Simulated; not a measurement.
# KHg2: the cost of one run

Computed with an electronic-structure code (DFT PBE, scalar-relativistic, plane waves, PAW, unless a step's input says otherwise).

1 further run of the same task is left out (set aside as unsound or not needed).

## Step 1: The structure to begin with

Symmetry: P4/mmm, No. 123, tetragonal system. Conventional cell: a = 4.592 Å, b = 4.592 Å, c = 5.629 Å, α = 90.00°, β = 90.00°, γ = 90.00°. K (site symmetry 4/mmm) is surrounded by 8 Hg at 3.63 Å. Hg (site symmetry mmm) has 4 Hg at 3.25 Å and 4 K at 3.63 Å as nearest neighbours.

As a file:

```cif
data_structure
_symmetry_space_group_name_H-M 'P 1'
_symmetry_Int_Tables_number 1
_cell_length_a 4.5923
_cell_length_b 4.5923
_cell_length_c 5.6287
_cell_angle_alpha 90.000
_cell_angle_beta 90.000
_cell_angle_gamma 90.000
_cell_volume 118.70
loop_
_atom_site_label
_atom_site_type_symbol
_atom_site_fract_x
_atom_site_fract_y
_atom_site_fract_z
_atom_site_occupancy
K1 K 0.00000 0.00000 0.00000 1
Hg1 Hg 0.00000 0.50000 0.50000 1
Hg2 Hg 0.50000 0.00000 0.50000 1
```

It is the end of an earlier relaxation with the same method, from a generated guess; it is a trial structure. At a tolerance of 0.05 Å it has space group P4/mmm (No. 123); it has 39.57 Å³/atom, an uncorrected energy of -0.21 eV/atom over the elements.

## Step 2: Bands, states and charges

input.yaml

```yaml
crystal:
  lattice:
    - [4.5922906357, 0.0, 0.0]
    - [0.0, 4.5922906357, 0.0]
    - [0.0, 0.0, 5.6287118127]
  atoms:
    - { symbol: K, position: [0.0, 0.0, 0.0] }
    - { symbol: Hg, position: [0.0, 0.5, 0.5] }
    - { symbol: Hg, position: [0.5, 0.0, 0.5] }
basis:
  ecutwfc: 420
kpoints:
  mp_grid: { grid: [10, 10, 8] }
  band_path:
    path:
      - [[0.0, 0.0, 0.0], [0.0, 0.5, 0.0], [0.5, 0.5, 0.0], [0.0, 0.0, 0.0], [0.0, 0.0, 0.5], [0.0, 0.5, 0.5], [0.5, 0.5, 0.5], [0.0, 0.0, 0.5]]
      - [[0.0, 0.5, 0.0], [0.0, 0.5, 0.5]]
      - [[0.5, 0.5, 0.0], [0.5, 0.5, 0.5]]
    npoints: 14
hamiltonian:
  xc: pbe
scf:
  occupations: { method: gaussian, width: 0.1 }
  n_extra_bands: 7
output:
  forces: true
  stress: true
  eigenvalues: true
  populations: true
  dos: { projected: true, de: 0.02, nscf_kmesh: { grid: [12, 12, 10] } }
  bader: true
  write_density: true
  write_potential: true
  elf: true
  volumetric_format: npy
```

Command:

```bash
$ dft run input.yaml --threads 1 --pin off --max-ram 2048MiB --backend cpu --events-out ev --progress --plain --runs-dir out
```

What time and memory should one allow on 1 thread of Arm Neoverse V1, shared host?

About 56 s, with a peak of 0.65 GiB.
